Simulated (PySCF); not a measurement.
# C₇H₁₁F: runs on many settings, part 2 of 2

PySCF 2.14.0. Atoms count from 0.

## (4) Shielding tensors: mPW1PW91/3-21G in chloroform

Job settings and geometry (Å):

```
{"job": {"kind": "nmr", "xc": "mPW1PW91", "basis": "3-21G", "solvent": "chloroform", "pop": true, "grid": 3, "scf": {"guess": "sap"}}, "charge": 0, "multiplicity": 1}
F     -0.950040    -2.029652     0.903561
C     -1.149153    -0.997152     0.019253
C     -2.096581     0.103248     0.502774
C     -1.050674     1.150335     0.089334
C     -0.010045     0.030819    -0.085753
C      0.970883     0.008225    -1.265531
C      2.150103    -0.095526    -0.285279
C      1.167041    -0.070047     0.895251
H     -1.424429    -1.456844    -0.934940
H     -3.064807     0.151161     0.010825
H     -2.237962     0.051664     1.579595
H     -1.291512     1.646200    -0.849302
H     -0.810740     1.900982     0.839169
H      0.956888     0.917095    -1.864855
H      0.849859    -0.850236    -1.924197
H      2.722619    -1.016222    -0.370277
H      2.834813     0.748992    -0.316797
H      1.157676    -0.975718     1.497582
H      1.266257     0.791925     1.552124
```

Level: GIAO mPW1PW91/3-21G NMR shielding, non-relativistic, IEF-PCM chloroform.

The log of the run:

```text
final grid: 220976 points
cycle   1  E = -344.8562263013  dE =  1.617e+01  |g| = 8.881e+00  |ddm| = 3.328e+01
cycle   2  E = -294.4433397438  dE =  5.041e+01  |g| = 1.102e+01  |ddm| = 4.056e+01
cycle   3  E = -352.1587123590  dE = -5.772e+01  |g| = 6.871e+00  |ddm| = 2.864e+01
cycle   4  E = -364.9862076337  dE = -1.283e+01  |g| = 3.916e+00  |ddm| = 1.948e+01
cycle   5  E = -370.4126832806  dE = -5.426e+00  |g| = 1.576e+00  |ddm| = 1.443e+01
cycle   6  E = -371.0091930983  dE = -5.965e-01  |g| = 3.780e-01  |ddm| = 2.372e+00
cycle   7  E = -371.0348636219  dE = -2.567e-02  |g| = 2.334e-01  |ddm| = 6.137e-01
cycle   8  E = -371.0456947342  dE = -1.083e-02  |g| = 8.256e-02  |ddm| = 3.141e-01
cycle   9  E = -371.0467158087  dE = -1.021e-03  |g| = 3.729e-02  |ddm| = 7.729e-02
cycle  10  E = -371.0470374604  dE = -3.217e-04  |g| = 1.230e-02  |ddm| = 5.146e-02
cycle  11  E = -371.0470690457  dE = -3.159e-05  |g| = 1.039e-03  |ddm| = 1.777e-02
cycle  12  E = -371.0470692730  dE = -2.273e-07  |g| = 4.626e-04  |ddm| = 1.752e-03
cycle  13  E = -371.0470693239  dE = -5.091e-08  |g| = 5.094e-05  |ddm| = 5.736e-04
cycle  14  E = -371.0470693246  dE = -7.589e-10  |g| = 8.809e-06  |ddm| = 1.133e-04
converged SCF energy = -371.0470693246

GIAO shielding tensors (ppm)
atom      isotropic    diamagn.    paramagn.     s11        s22        s33       span
  0 F      401.900     465.771     -63.871    347.216    413.537    444.947     97.731
  1 C      125.459     236.447    -110.987    101.124    116.389    158.865     57.742
  2 C      183.755     250.842     -67.086    167.606    178.987    204.673     37.067
  3 C      181.514     241.726     -60.213    161.997    178.182    204.362     42.366
  4 C      167.025     228.446     -61.421    159.599    163.663    177.815     18.216
  5 C      178.287     241.440     -63.153    164.731    166.465    203.664     38.933
  6 C      193.086     247.732     -54.645    182.405    190.368    206.486     24.082
  7 C      183.145     240.163     -57.018    162.836    181.801    204.798     41.962
  8 H       28.414      28.908      -0.494     25.275     28.426     31.541      6.265
  9 H       30.953      31.571      -0.619     26.580     27.963     38.315     11.735
 10 H       31.085      30.610       0.474     27.799     28.655     36.799      9.000
 11 H       31.476      30.329       1.147     27.787     29.519     37.121      9.333
 12 H       31.208      29.789       1.419     27.250     29.156     37.218      9.967
 13 H       31.031      30.139       0.891     26.843     29.473     36.775      9.933
 14 H       31.068      30.018       1.050     27.217     29.360     36.626      9.409
 15 H       31.231      31.107       0.125     27.417     27.963     38.314     10.897
 16 H       31.114      31.252      -0.137     27.131     27.820     38.392     11.261
 17 H       30.386      29.337       1.050     26.110     29.774     35.274      9.164
 18 H       31.235      29.770       1.465     27.022     29.478     37.205     10.183
```

Run time: 16 s. Hardware: 1 thread of Arm Neoverse V2, shared host; peak memory 0.79 GiB.

This run: σ C1 125.5, C4 167.0, C5 178.3, C3 181.5, H8 28.41, H17 30.39 ppm.

## (5) NMR shieldings: PBE0/pcSseg-1

The job, as its differences from that of step 4:

```diff
@@ -1,2 +1,2 @@
-{"job": {"kind": "nmr", "xc": "mPW1PW91", "basis": "3-21G", "solvent": "chloroform", "pop": true, "grid": 3, "scf": {"guess": "sap"}}, "charge": 0, "multiplicity": 1}
+{"job": {"kind": "nmr", "xc": "PBE0", "basis": "pcSseg-1", "pop": true, "scf": {"max_cycle": 69}}, "charge": 0, "multiplicity": 3}
 F     -0.950040    -2.029652     0.903561
```

Level: PBE0/pcSseg-1.

The log of the run:

```text
NotImplementedError: this response code serves closed shells only; the SCF ended at -372.40206956 Eh with <S^2> = 2.0037
```

It took 45 s on 1 thread of Arm Neoverse V2, shared host; peak memory 0.77 GiB.

Diagnosis: The input makes an open shell, and this response code serves closed shells alone. Cure: restore the closed-shell charge and spin, or use an unrestricted response code.

## (6) NMR shieldings: BLYP/6-31G*

Job settings and geometry (Å):

```
{"job": {"kind": "nmr", "xc": "BLYP", "basis": "6-31G*", "pop": false, "scf": {"max_cycle": 64}}, "charge": 0, "multiplicity": 1}
F     -0.855036    -1.826687     0.813205
C     -1.034238    -0.897437     0.017328
C     -1.886923     0.092923     0.452497
C     -0.945607     1.035302     0.080401
C     -0.009040     0.027737    -0.077178
C      0.873795     0.007402    -1.138978
C      1.935093    -0.085973    -0.256751
C      1.050337    -0.063042     0.805726
H     -1.281986    -1.311160    -0.841446
H     -2.758326     0.136045     0.009742
H     -2.014166     0.046498     1.421636
H     -1.162361     1.481580    -0.764372
H     -0.729666     1.710884     0.755252
H      0.861199     0.825386    -1.678370
H      0.764873    -0.765212    -1.731777
H      2.450357    -0.914600    -0.333249
H      2.551332     0.674093    -0.285117
H      1.041908    -0.878146     1.347824
H      1.139631     0.712732     1.396912
```

Method: GIAO BLYP/6-31G* NMR shielding, non-relativistic, gas phase.

The log of the run:

```text
final grid: 149152 points
cycle   1  E = -372.3694102500  dE =  3.131e+00  |g| = 1.019e+00  |ddm| = 4.589e+00
cycle   2  E = -372.0647960668  dE =  3.046e-01  |g| = 1.531e+00  |ddm| = 4.430e+00
cycle   3  E = -372.6258376016  dE = -5.610e-01  |g| = 1.473e-01  |ddm| = 3.299e+00
cycle   4  E = -372.6297363933  dE = -3.899e-03  |g| = 5.840e-02  |ddm| = 2.648e-01
cycle   5  E = -372.6303576589  dE = -6.213e-04  |g| = 1.439e-02  |ddm| = 8.211e-02
cycle   6  E = -372.6303869287  dE = -2.927e-05  |g| = 6.023e-03  |ddm| = 2.707e-02
cycle   7  E = -372.6303935988  dE = -6.670e-06  |g| = 6.618e-04  |ddm| = 7.462e-03
cycle   8  E = -372.6303936843  dE = -8.545e-08  |g| = 2.648e-04  |ddm| = 1.342e-03
cycle   9  E = -372.6303937000  dE = -1.570e-08  |g| = 6.241e-05  |ddm| = 4.108e-04
cycle  10  E = -372.6303937008  dE = -8.380e-10  |g| = 1.419e-05  |ddm| = 1.025e-04
converged SCF energy = -372.6303937008

GIAO shielding tensors (ppm)
atom      isotropic    diamagn.    paramagn.     s11        s22        s33       span
  0 F      405.479     469.007     -63.528    329.717    426.899    459.822    130.105
  1 C      131.238     239.384    -108.146    104.596    118.452    170.667     66.071
  2 C      193.890     257.909     -64.019    178.847    190.056    212.766     33.919
  3 C      186.485     254.921     -68.436    155.169    194.526    209.760     54.591
  4 C      190.890     231.809     -40.919    184.196    185.143    203.330     19.133
  5 C      185.313     252.720     -67.407    163.685    183.827    208.427     44.742
  6 C      206.594     250.972     -44.378    200.721    206.950    212.111     11.389
  7 C      192.909     252.137     -59.228    167.113    201.982    209.634     42.521
  8 H       31.005      33.367      -2.362     26.587     32.103     34.324      7.737
  9 H       34.127      33.692       0.435     30.011     30.696     41.674     11.663
 10 H       34.972      35.479      -0.507     31.648     32.393     40.874      9.226
 11 H       34.950      35.520      -0.570     31.338     32.838     40.673      9.336
 12 H       34.528      35.439      -0.911     31.046     32.281     40.258      9.211
 13 H       34.288      34.833      -0.546     30.605     32.487     39.772      9.167
 14 H       34.344      34.885      -0.541     30.873     32.279     39.880      9.007
 15 H       34.621      33.904       0.717     30.702     31.029     42.130     11.428
 16 H       34.422      33.900       0.523     30.467     30.607     42.193     11.726
 17 H       33.512      34.633      -1.120     29.901     32.967     37.669      7.769
 18 H       34.936      35.014      -0.079     30.634     32.836     41.337     10.704
```

Wall time 21 s (1 thread of Arm Neoverse V2, shared host); peak memory 0.67 GiB.

All coordinates were scaled by 0.9, so these values belong to a distorted geometry and are kept out of the summary. Its HOMO lies at -5.62 eV, against -7.85 eV in step 2 (PBE0/pcSseg-1), a different level, so the two don't compare directly.

## (7) Comparing the runs: NMR shifts

Isotropic shieldings (ppm) of some atoms, chosen among heavy atoms and hydrogens apart, with basis size and wall time:

```csv
run,C1,C4,C5,C3,H17,H9,F0,functions,time
PBE0/pcSseg-1,91.2,142.4,153.2,156.8,28.77,29.50,368.2,191,29 s
mPW1PW91/3-21G in chloroform,125.5,167.0,178.3,181.5,30.39,30.95,401.9,94,16 s
```

## (8) What came out

This closing draws on all 2 parts.

| quantity | value |
| --- | --- |
| ¹³C shifts against TMS (PBE0/pcSseg-1) | 95.7, 44.5, 33.7, 30.1, 27.0, 26.7, 14.7 ppm |
| ¹H shifts against TMS (PBE0/pcSseg-1) | 4.67, 2.95, 2.22, 2.05, 2.04, 2.01, 1.98, 1.92, 1.83, 1.73, 1.54 ppm |
| ¹⁹F shifts against CFCl3 (PBE0/pcSseg-1) | -197.3 ppm |
| surface potential, least and greatest | -1.10 V and 0.75 V |
| lowest singlet (PBE0/def2-SVPD) | 7.53 eV (165 nm), f = 0.010 |
| brightest single state of those computed | state 4, 7.97 eV, f = 0.059 |
| lowest triplet | 7.39 eV |
| range of the shielding of C1 | 91.2 to 125.5 ppm |
| property runs in this session | 5, of which 1 failed and 1 gave unsound results |

What this shows: Single values in the summary come from the first run of each kind that ended normally (PBE0/pcSseg-1; PBE0/def2-SVPD), which need not be the best level. C1 (sp3 CH bonded to F) lies farthest downfield among carbon, at 95.7 ppm; pulled downfield by the heteroatom. The most deshielded hydrogen is H8 (hydrogen on an sp3 CH bonded to F), at 4.67 ppm: its carbon carries F, which withdraws density. At PBE0/pcSseg-1: Shielding is most anisotropic at F0 (span 79 ppm, paramagnetic term -105 ppm). The first singlet state (HOMO→LUMO 0.97) lies at 7.53 eV and is weak; of the 6 states computed, the strongest absorption comes from state 4 at 7.97 eV. The lowest triplet lies 0.14 eV below the lowest singlet (triplets in Tamm-Dancoff, singlets in full TDDFT). States above −ε(HOMO) lie where TDDFT describes them poorly and they hang on the basis; the brightest is among them. Across the 2 runs the shielding of C1 moves most, between 91.2 (PBE0/pcSseg-1) and 125.5 ppm (mPW1PW91/3-21G in chloroform).
